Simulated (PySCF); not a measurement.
**C₂H₇GaO: NMR shifts at several levels of theory**

How much do the NMR shifts of C₂H₇GaO (`C[O][GaH][CH3]`) depend on the level of theory, and what does each level cost?

The runs use PySCF 2.14.0, with density-fitted response routines of our own; the level of theory stands in each step. All values are computed, except where a source is named. Atoms count from 0, in the outputs and in this text.

1 further run of the same task is left out (for a known fault of the program).

## 1. The molecule as given

11 atoms, charge 0, multiplicity 1; geometry from: PBE0-D3(BJ)/def2-SVP.

Bonds of the start (Å): C0–O1 1.39, O1–Ga2 1.79, Ga2–C3 1.95, C0–H4 1.11, C0–H5 1.11, C0–H6 1.11, Ga2–H7 1.57, C3–H8 1.10, C3–H9 1.10, C3–H10 1.10.

## 2. NMR shieldings: PBE0/pcSseg-2

The job: settings as JSON, then the geometry in Å.

```
{"job": {"kind": "nmr", "xc": "PBE0", "basis": "pcSseg-2", "pop": false}, "charge": 0, "multiplicity": 1}
C     -2.164249    -0.407719     0.242705
O     -0.792443    -0.568252     0.418416
Ga     0.481514     0.564164    -0.128157
C      2.297532    -0.006590     0.302049
H     -2.572808    -1.198992    -0.413337
H     -2.690025    -0.486104     1.212035
H     -2.442940     0.567222    -0.205676
H     -0.047566     1.851936    -0.855917
H      2.329312    -1.093353     0.464407
H      2.632999     0.487839     1.228001
H      3.006799     0.263812    -0.494605
```

Level: GIAO PBE0/pcSseg-2 NMR shielding, non-relativistic, gas phase.

Command:

```sh
$ OMP_NUM_THREADS=1 python probes_run.py task.json out
```

This one command runs all jobs of the session in turn.

What it wrote:

```text
coarse grid: 40264 points
cycle   1  E = -2079.9943335720  dE = -3.934e-01  |g| = 1.344e+00  |ddm| = 2.140e+00
cycle   2  E = -2079.3051171891  dE =  6.892e-01  |g| = 2.395e+00  |ddm| = 1.766e+00
cycle   3  E = -2080.1447303436  dE = -8.396e-01  |g| = 4.333e-01  |ddm| = 1.526e+00
cycle   4  E = -2080.1783842449  dE = -3.365e-02  |g| = 1.350e-01  |ddm| = 2.667e-01
cycle   5  E = -2080.1803224049  dE = -1.938e-03  |g| = 2.323e-02  |ddm| = 6.208e-02
cycle   6  E = -2080.1803805292  dE = -5.812e-05  |g| = 9.147e-03  |ddm| = 1.522e-02
cycle   7  E = -2080.1803993010  dE = -1.877e-05  |g| = 1.736e-03  |ddm| = 6.052e-03
cycle   8  E = -2080.1804001145  dE = -8.134e-07  |g| = 3.395e-04  |ddm| = 1.495e-03
final grid: 84520 points
cycle   9  E = -2080.1804294706  dE = -6.264e-08  |g| = 3.914e-04  |ddm| = 1.598e-03
cycle  10  E = -2080.1804294597  dE =  1.091e-08  |g| = 4.692e-04  |ddm| = 4.356e-04
cycle  11  E = -2080.1804294980  dE = -3.831e-08  |g| = 4.038e-05  |ddm| = 2.341e-04
cycle  12  E = -2080.1804294983  dE = -2.728e-10  |g| = 1.640e-05  |ddm| = 3.129e-05
converged SCF energy = -2080.1804294983

GIAO shielding tensors (ppm)
atom      isotropic    diamagn.    paramagn.     s11        s22        s33       span
  0 C      123.795     236.681    -112.885     94.359     94.902    182.125     87.765
  1 O      215.068     390.689    -175.621     19.954    271.395    353.855    333.901
  2 Ga    1270.387    2641.943   -1371.556   1110.897   1174.725   1525.539    414.643
  3 C      190.280     238.573     -48.293    179.968    191.256    199.615     19.647
  4 H       27.244      28.046      -0.803     23.238     24.733     33.760     10.522
  5 H       27.232      27.786      -0.554     23.251     24.767     33.676     10.426
  6 H       27.173      28.864      -1.692     23.349     25.140     33.030      9.681
  7 H       25.536      29.244      -3.708     19.913     20.444     36.252     16.340
  8 H       31.020      28.714       2.306     25.765     28.840     38.454     12.690
  9 H       31.334      27.963       3.371     26.887     28.145     38.970     12.082
 10 H       31.231      27.910       3.322     26.659     28.020     39.015     12.356
```

It took 31 s on 1 thread of Arm Neoverse V1, shared host; peak memory 1.1 GiB.

Shifts follow as δ = σ(reference) − σ, with reference shieldings (ppm) from runs at the same level and on the same kind of geometry: ¹H TMS 31.25, ¹³C TMS 184.1, ¹⁷O H2O 328.2, ⁷¹Ga GaH4- 1718. The references are single molecules in the gas phase, so shifts against H2O, NH3, PH3, H3PO4 or CFCl3 are not on the usual liquid scales and can be off by tens of ppm. Shifts against hydride references such as AlH4− lie on their own scale. Atoms listed in one row are averaged.

| atoms | environment | σ (ppm) | δ (ppm) |
| --- | --- | --- | --- |
| C0 | methyl carbon bonded to O | 123.8 | 60.3 |
| C3 | methyl carbon bonded to Ga | 190.3 | -6.2 |
| H7 | hydrogen on a Ga bonded to C, O | 25.54 | 5.71 |
| H4, H5, H6 | hydrogen on a methyl carbon bonded to O | 27.22 | 4.03 |
| H8, H9, H10 | hydrogen on a methyl carbon bonded to Ga | 31.19 | 0.05 |
| O1 | oxygen bonded to C, Ga | 215.1 | 113.1 |
| Ga2 | Ga bonded to C, O, H | 1270 | 447 |

## 3. NMR shieldings: mPW1PW91/pcSseg-2

Settings changed since step 2:

```diff
@@ -1,2 +1,2 @@
-{"job": {"kind": "nmr", "xc": "PBE0", "basis": "pcSseg-2", "pop": false}, "charge": 0, "multiplicity": 1}
+{"job": {"kind": "nmr", "xc": "mPW1PW91", "basis": "pcSseg-2", "pop": false}, "charge": 0, "multiplicity": 1}
 C     -2.164249    -0.407719     0.242705
```

Level: GIAO mPW1PW91/pcSseg-2 NMR shielding, non-relativistic, gas phase.

What it wrote:

```text
coarse grid: 40264 points
cycle   1  E = -2080.5504860262  dE = -3.897e-01  |g| = 1.339e+00  |ddm| = 2.134e+00
cycle   2  E = -2079.8404259727  dE =  7.101e-01  |g| = 2.408e+00  |ddm| = 1.799e+00
cycle   3  E = -2080.7029962719  dE = -8.626e-01  |g| = 4.317e-01  |ddm| = 1.558e+00
cycle   4  E = -2080.7363940969  dE = -3.340e-02  |g| = 1.384e-01  |ddm| = 2.674e-01
cycle   5  E = -2080.7384273286  dE = -2.033e-03  |g| = 2.376e-02  |ddm| = 6.323e-02
cycle   6  E = -2080.7384869014  dE = -5.957e-05  |g| = 9.518e-03  |ddm| = 1.534e-02
cycle   7  E = -2080.7385071187  dE = -2.022e-05  |g| = 1.797e-03  |ddm| = 6.253e-03
cycle   8  E = -2080.7385079852  dE = -8.666e-07  |g| = 3.442e-04  |ddm| = 1.549e-03
final grid: 84520 points
cycle   9  E = -2080.7385206498  dE = -7.006e-08  |g| = 3.966e-04  |ddm| = 1.762e-03
cycle  10  E = -2080.7385206394  dE =  1.037e-08  |g| = 4.734e-04  |ddm| = 4.361e-04
cycle  11  E = -2080.7385206775  dE = -3.813e-08  |g| = 4.298e-05  |ddm| = 2.323e-04
cycle  12  E = -2080.7385206778  dE = -3.029e-10  |g| = 1.753e-05  |ddm| = 3.314e-05
converged SCF energy = -2080.7385206778

GIAO shielding tensors (ppm)
atom      isotropic    diamagn.    paramagn.     s11        s22        s33       span
  0 C      123.169     237.063    -113.894     93.905     94.460    181.143     87.238
  1 O      215.147     390.635    -175.489     20.913    271.541    352.986    332.073
  2 Ga    1266.950    2642.357   -1375.406   1106.356   1172.726   1521.769    415.413
  3 C      189.330     238.655     -49.325    179.120    190.228    198.641     19.521
  4 H       27.316      28.055      -0.739     23.330     24.812     33.807     10.476
  5 H       27.304      27.793      -0.488     23.342     24.846     33.725     10.383
  6 H       27.245      28.885      -1.640     23.415     25.225     33.095      9.680
  7 H       25.595      29.303      -3.708     19.985     20.493     36.307     16.322
  8 H       31.052      28.704       2.348     25.827     28.898     38.433     12.606
  9 H       31.368      27.933       3.435     26.956     28.201     38.947     11.991
 10 H       31.268      27.873       3.396     26.729     28.079     38.997     12.268
```

Wall time 30 s (1 thread of Arm Neoverse V1, shared host); peak memory 1.1 GiB.

In short: δ C0 60.4, C3 -5.8, O1 112.0, Ga2 444, H7 5.70, H4 4.00 ppm (means over like atoms).

## 4. Shielding tensors: WP04/pcSseg-2

Settings changed since step 3:

```diff
@@ -1,2 +1,2 @@
-{"job": {"kind": "nmr", "xc": "mPW1PW91", "basis": "pcSseg-2", "pop": false}, "charge": 0, "multiplicity": 1}
+{"job": {"kind": "nmr", "xc": "WP04", "basis": "pcSseg-2", "pop": false}, "charge": 0, "multiplicity": 1}
 C     -2.164249    -0.407719     0.242705
```

With the program's defaults for keys left out, this is: GIAO WP04/pcSseg-2 NMR shielding, non-relativistic, gas phase.

What it wrote:

```text
coarse grid: 40264 points
cycle   1  E = -2094.6581105072  dE = -3.430e-01  |g| = 1.236e+00  |ddm| = 2.111e+00
cycle   2  E = -2092.5738542532  dE =  2.084e+00  |g| = 3.042e+00  |ddm| = 3.298e+00
cycle   3  E = -2094.8791187419  dE = -2.305e+00  |g| = 4.637e-01  |ddm| = 3.074e+00
cycle   4  E = -2094.9159406303  dE = -3.682e-02  |g| = 2.737e-01  |ddm| = 4.339e-01
cycle   5  E = -2094.9338257431  dE = -1.789e-02  |g| = 4.190e-02  |ddm| = 1.835e-01
cycle   6  E = -2094.9341178218  dE = -2.921e-04  |g| = 2.332e-02  |ddm| = 3.351e-02
cycle   7  E = -2094.9341617474  dE = -4.393e-05  |g| = 4.649e-03  |ddm| = 7.800e-03
cycle   8  E = -2094.9341652845  dE = -3.537e-06  |g| = 9.095e-04  |ddm| = 3.350e-03
final grid: 84520 points
cycle   9  E = -2094.9341991988  dE =  3.425e-08  |g| = 1.465e-03  |ddm| = 2.837e-03
cycle  10  E = -2094.9341984135  dE =  7.852e-07  |g| = 2.704e-03  |ddm| = 1.976e-03
cycle  11  E = -2094.9341995032  dE = -1.090e-06  |g| = 3.330e-04  |ddm| = 1.299e-03
cycle  12  E = -2094.9341995194  dE = -1.614e-08  |g| = 5.348e-05  |ddm| = 1.562e-04
cycle  13  E = -2094.9341995199  dE = -5.193e-10  |g| = 4.207e-06  |ddm| = 3.597e-05
converged SCF energy = -2094.9341995199

GIAO shielding tensors (ppm)
atom      isotropic    diamagn.    paramagn.     s11        s22        s33       span
  0 C      111.453     236.607    -125.154     82.740     83.997    167.623     84.883
  1 O      213.958     393.712    -179.755     44.253    271.339    326.281    282.028
  2 Ga    1309.979    2647.543   -1337.565   1154.669   1214.767   1560.500    405.831
  3 C      176.472     238.990     -62.518    168.011    176.087    185.318     17.308
  4 H       27.896      28.454      -0.558     24.138     25.476     34.075      9.937
  5 H       27.885      28.145      -0.259     24.142     25.509     34.006      9.864
  6 H       27.845      29.333      -1.488     24.145     25.902     33.489      9.344
  7 H       26.598      30.049      -3.451     21.174     21.424     37.196     16.022
  8 H       31.340      29.498       1.842     26.554     29.389     38.076     11.523
  9 H       31.623      28.734       2.889     27.631     28.718     38.520     10.889
 10 H       31.565      28.590       2.975     27.443     28.591     38.660     11.217
```

Wall time 31 s (1 thread of Arm Neoverse V1, shared host); peak memory 1.1 GiB.

This run: δ C0 60.6, C3 -4.4, O1 100.1, Ga2 356, H7 5.01, H4 3.74 ppm (means over like atoms).

## 5. Nuclear shieldings: B97-2/pcSseg-2

Settings changed since step 4:

```diff
@@ -1,2 +1,2 @@
-{"job": {"kind": "nmr", "xc": "WP04", "basis": "pcSseg-2", "pop": false}, "charge": 0, "multiplicity": 1}
+{"job": {"kind": "nmr", "xc": "B97-2", "basis": "pcSseg-2", "pop": false}, "charge": 0, "multiplicity": 1}
 C     -2.164249    -0.407719     0.242705
```

Level: GIAO B97-2/pcSseg-2 NMR shielding, non-relativistic, gas phase.

What it wrote:

```text
coarse grid: 40264 points
cycle   1  E = -2080.8788218578  dE = -4.036e-01  |g| = 1.234e+00  |ddm| = 2.139e+00
cycle   2  E = -2080.0568437295  dE =  8.220e-01  |g| = 2.397e+00  |ddm| = 1.939e+00
cycle   3  E = -2081.0215009780  dE = -9.647e-01  |g| = 4.284e-01  |ddm| = 1.713e+00
cycle   4  E = -2081.0549982080  dE = -3.350e-02  |g| = 1.563e-01  |ddm| = 2.848e-01
cycle   5  E = -2081.0577671637  dE = -2.769e-03  |g| = 2.692e-02  |ddm| = 7.152e-02
cycle   6  E = -2081.0578346784  dE = -6.751e-05  |g| = 1.130e-02  |ddm| = 1.684e-02
cycle   7  E = -2081.0578623912  dE = -2.771e-05  |g| = 2.153e-03  |ddm| = 7.397e-03
cycle   8  E = -2081.0578636329  dE = -1.242e-06  |g| = 3.912e-04  |ddm| = 1.810e-03
final grid: 84520 points
cycle   9  E = -2081.0578911308  dE = -8.005e-08  |g| = 4.284e-04  |ddm| = 1.788e-03
cycle  10  E = -2081.0578911189  dE =  1.197e-08  |g| = 5.526e-04  |ddm| = 4.631e-04
cycle  11  E = -2081.0578911552  dE = -3.632e-08  |g| = 6.133e-05  |ddm| = 2.542e-04
cycle  12  E = -2081.0578911558  dE = -6.025e-10  |g| = 1.807e-05  |ddm| = 3.911e-05
converged SCF energy = -2081.0578911558

GIAO shielding tensors (ppm)
atom      isotropic    diamagn.    paramagn.     s11        s22        s33       span
  0 C      123.364     237.354    -113.990     94.332     95.019    180.742     86.411
  1 O      215.392     391.441    -176.049     26.198    271.119    348.859    322.661
  2 Ga    1281.017    2643.334   -1362.317   1124.001   1184.188   1534.862    410.861
  3 C      189.127     238.873     -49.746    179.446    189.757    198.179     18.733
  4 H       27.376      28.095      -0.719     23.410     24.872     33.846     10.436
  5 H       27.365      27.790      -0.425     23.424     24.907     33.764     10.340
  6 H       27.302      29.015      -1.713     23.502     25.264     33.139      9.637
  7 H       25.715      29.516      -3.801     20.119     20.634     36.391     16.272
  8 H       31.123      28.848       2.275     25.962     28.989     38.418     12.456
  9 H       31.425      28.016       3.409     27.070     28.302     38.904     11.834
 10 H       31.336      27.918       3.419     26.853     28.177     38.978     12.125
```

Run time: 29 s. Hardware: 1 thread of Arm Neoverse V1, shared host; peak memory 1.1 GiB.

Key values: δ C0 60.1, C3 -5.7, O1 110.8, Ga2 432, H7 5.64, H4 4.01 ppm (means over like atoms).

## 6. Nuclear shieldings: BHandHLYP/pcSseg-2

Settings changed since step 5:

```diff
@@ -1,2 +1,2 @@
-{"job": {"kind": "nmr", "xc": "B97-2", "basis": "pcSseg-2", "pop": false}, "charge": 0, "multiplicity": 1}
+{"job": {"kind": "nmr", "xc": "BHandHLYP", "basis": "pcSseg-2", "pop": false}, "charge": 0, "multiplicity": 1}
 C     -2.164249    -0.407719     0.242705
```

Method: GIAO BHandHLYP/pcSseg-2 NMR shielding, non-relativistic, gas phase.

What it wrote:

```text
coarse grid: 40264 points
cycle   1  E = -2080.3542402272  dE = -4.100e-01  |g| = 1.121e+00  |ddm| = 2.096e+00
cycle   2  E = -2080.1967005896  dE =  1.575e-01  |g| = 1.499e+00  |ddm| = 1.077e+00
cycle   3  E = -2080.4892629799  dE = -2.926e-01  |g| = 1.526e-01  |ddm| = 7.488e-01
cycle   4  E = -2080.4929092621  dE = -3.646e-03  |g| = 7.752e-02  |ddm| = 1.027e-01
cycle   5  E = -2080.4936754158  dE = -7.662e-04  |g| = 9.710e-03  |ddm| = 3.464e-02
cycle   6  E = -2080.4936850481  dE = -9.632e-06  |g| = 3.896e-03  |ddm| = 6.507e-03
cycle   7  E = -2080.4936888299  dE = -3.782e-06  |g| = 4.418e-04  |ddm| = 2.697e-03
final grid: 84520 points
cycle   8  E = -2080.4937009850  dE = -8.583e-08  |g| = 3.179e-04  |ddm| = 1.028e-03
cycle   9  E = -2080.4937009922  dE = -7.262e-09  |g| = 3.074e-04  |ddm| = 3.983e-04
cycle  10  E = -2080.4937010149  dE = -2.261e-08  |g| = 2.975e-05  |ddm| = 1.739e-04
cycle  11  E = -2080.4937010151  dE = -2.829e-10  |g| = 2.341e-05  |ddm| = 3.026e-05
converged SCF energy = -2080.4937010151

GIAO shielding tensors (ppm)
atom      isotropic    diamagn.    paramagn.     s11        s22        s33       span
  0 C      126.210     233.162    -106.952     98.285     98.498    181.847     83.562
  1 O      237.380     391.664    -154.283     62.281    286.919    362.941    300.661
  2 Ga    1330.614    2640.962   -1310.349   1160.735   1232.188   1598.918    438.183
  3 C      191.305     236.067     -44.762    182.101    192.374    199.441     17.340
  4 H       27.584      28.207      -0.623     23.532     25.126     34.094     10.562
  5 H       27.562      28.009      -0.447     23.524     25.151     34.009     10.485
  6 H       27.585      28.939      -1.354     23.640     25.688     33.427      9.787
  7 H       26.068      29.261      -3.193     20.661     20.770     36.772     16.111
  8 H       31.238      28.754       2.485     25.946     29.049     38.720     12.774
  9 H       31.556      28.119       3.437     27.127     28.326     39.215     12.088
 10 H       31.461      28.121       3.341     26.875     28.189     39.320     12.445
```

It took 29 s on 1 thread of Arm Neoverse V1, shared host; peak memory 1.1 GiB.

Key values: δ C0 58.1, C3 -7.0, O1 89.2, Ga2 415, H7 5.38, H4 3.87 ppm (means over like atoms).

## 7. Shielding tensors: CAM-B3LYP/pcSseg-2

Settings changed since step 6:

```diff
@@ -1,2 +1,2 @@
-{"job": {"kind": "nmr", "xc": "BHandHLYP", "basis": "pcSseg-2", "pop": false}, "charge": 0, "multiplicity": 1}
+{"job": {"kind": "nmr", "xc": "CAM-B3LYP", "basis": "pcSseg-2", "pop": false}, "charge": 0, "multiplicity": 1}
 C     -2.164249    -0.407719     0.242705
```

Method: GIAO CAM-B3LYP/pcSseg-2 NMR shielding, non-relativistic, gas phase.

What it wrote:

```text
coarse grid: 40264 points
cycle   1  E = -2080.4939727961  dE = -3.732e-01  |g| = 1.343e+00  |ddm| = 2.106e+00
cycle   2  E = -2080.1846692694  dE =  3.093e-01  |g| = 1.992e+00  |ddm| = 1.286e+00
cycle   3  E = -2080.6655060110  dE = -4.808e-01  |g| = 2.119e-01  |ddm| = 9.427e-01
cycle   4  E = -2080.6724103287  dE = -6.904e-03  |g| = 1.087e-01  |ddm| = 1.375e-01
cycle   5  E = -2080.6738074225  dE = -1.397e-03  |g| = 1.408e-02  |ddm| = 4.382e-02
cycle   6  E = -2080.6738291785  dE = -2.176e-05  |g| = 5.465e-03  |ddm| = 9.150e-03
cycle   7  E = -2080.6738367795  dE = -7.601e-06  |g| = 6.504e-04  |ddm| = 3.983e-03
final grid: 84520 points
cycle   8  E = -2080.6738399483  dE = -1.752e-07  |g| = 5.705e-04  |ddm| = 1.325e-03
cycle   9  E = -2080.6738399404  dE =  7.893e-09  |g| = 6.676e-04  |ddm| = 6.839e-04
cycle  10  E = -2080.6738400291  dE = -8.871e-08  |g| = 9.337e-05  |ddm| = 3.344e-04
cycle  11  E = -2080.6738400308  dE = -1.631e-09  |g| = 2.452e-05  |ddm| = 5.753e-05
cycle  12  E = -2080.6738400312  dE = -4.356e-10  |g| = 1.311e-05  |ddm| = 4.664e-05
converged SCF energy = -2080.6738400312

GIAO shielding tensors (ppm)
atom      isotropic    diamagn.    paramagn.     s11        s22        s33       span
  0 C      122.478     232.648    -110.170     92.811     93.096    181.526     88.715
  1 O      217.424     390.749    -173.325     23.914    271.357    357.000    333.086
  2 Ga    1239.940    2640.968   -1401.028   1056.502   1159.475   1503.844    447.342
  3 C      188.900     235.826     -46.926    178.124    190.048    198.529     20.404
  4 H       27.286      28.154      -0.868     23.285     24.816     33.757     10.472
  5 H       27.268      28.021      -0.753     23.290     24.850     33.664     10.374
  6 H       27.239      28.723      -1.485     23.455     25.216     33.045      9.591
  7 H       25.667      28.867      -3.201     20.123     20.539     36.338     16.216
  8 H       31.080      28.739       2.341     25.863     28.948     38.428     12.565
  9 H       31.403      28.240       3.163     27.029     28.240     38.939     11.911
 10 H       31.292      28.303       2.989     26.780     28.115     38.981     12.201
```

Wall time 42 s (1 thread of Arm Neoverse V1, shared host); peak memory 1.3 GiB.

In short: δ C0 60.1, C3 -6.3, O1 112.3, Ga2 466, H7 5.67, H4 4.07 ppm (means over like atoms).

## 8. Shielding tensors: wB97X-D/pcSseg-2

Settings changed since step 7:

```diff
@@ -1,2 +1,2 @@
-{"job": {"kind": "nmr", "xc": "CAM-B3LYP", "basis": "pcSseg-2", "pop": false}, "charge": 0, "multiplicity": 1}
+{"job": {"kind": "nmr", "xc": "wB97X-D", "basis": "pcSseg-2", "pop": false}, "charge": 0, "multiplicity": 1}
 C     -2.164249    -0.407719     0.242705
```

Level: GIAO wB97X-D/pcSseg-2 NMR shielding, non-relativistic, gas phase.

What it wrote:

```text
coarse grid: 40264 points
cycle   1  E = -2080.4645396755  dE = -3.869e-01  |g| = 1.284e+00  |ddm| = 2.099e+00
cycle   2  E = -2080.2731942295  dE =  1.913e-01  |g| = 1.754e+00  |ddm| = 1.100e+00
cycle   3  E = -2080.6321002983  dE = -3.589e-01  |g| = 1.342e-01  |ddm| = 7.230e-01
cycle   4  E = -2080.6348623278  dE = -2.762e-03  |g| = 7.470e-02  |ddm| = 9.423e-02
cycle   5  E = -2080.6356267300  dE = -7.644e-04  |g| = 1.196e-02  |ddm| = 3.178e-02
cycle   6  E = -2080.6356449619  dE = -1.823e-05  |g| = 4.784e-03  |ddm| = 9.232e-03
cycle   7  E = -2080.6356507096  dE = -5.748e-06  |g| = 5.885e-04  |ddm| = 4.032e-03
final grid: 84520 points
cycle   8  E = -2080.6355067001  dE = -3.223e-06  |g| = 8.224e-04  |ddm| = 3.509e-03
cycle   9  E = -2080.6355067494  dE = -4.930e-08  |g| = 7.979e-04  |ddm| = 6.518e-04
cycle  10  E = -2080.6355068019  dE = -5.253e-08  |g| = 1.620e-04  |ddm| = 2.470e-04
cycle  11  E = -2080.6355068044  dE = -2.479e-09  |g| = 5.572e-05  |ddm| = 8.819e-05
cycle  12  E = -2080.6355068052  dE = -7.317e-10  |g| = 1.284e-05  |ddm| = 4.121e-05
converged SCF energy = -2080.6355068052

GIAO shielding tensors (ppm)
atom      isotropic    diamagn.    paramagn.     s11        s22        s33       span
  0 C      124.480     236.159    -111.679     95.640     95.919    181.882     86.242
  1 O      218.510     390.581    -172.071     24.904    273.482    357.145    332.241
  2 Ga    1252.925    2641.951   -1389.026   1074.076   1173.239   1511.461    437.385
  3 C      190.277     237.814     -47.537    179.930    191.617    199.284     19.354
  4 H       27.398      28.061      -0.663     23.409     24.920     33.865     10.456
  5 H       27.383      27.823      -0.440     23.418     24.952     33.780     10.361
  6 H       27.326      28.986      -1.661     23.449     25.366     33.162      9.713
  7 H       25.689      29.277      -3.589     20.147     20.531     36.387     16.240
  8 H       31.102      28.743       2.359     25.852     28.941     38.513     12.661
  9 H       31.420      27.980       3.440     26.993     28.226     39.041     12.047
 10 H       31.309      27.946       3.363     26.754     28.107     39.066     12.311
```

Run time: 42 s. Hardware: 1 thread of Arm Neoverse V1, shared host; peak memory 1.2 GiB.

Key values: δ C0 59.9, C3 -5.9, O1 108.3, Ga2 459, H7 5.67, H4 3.99 ppm (means over like atoms).

(Part 1 of 2 ends here.)
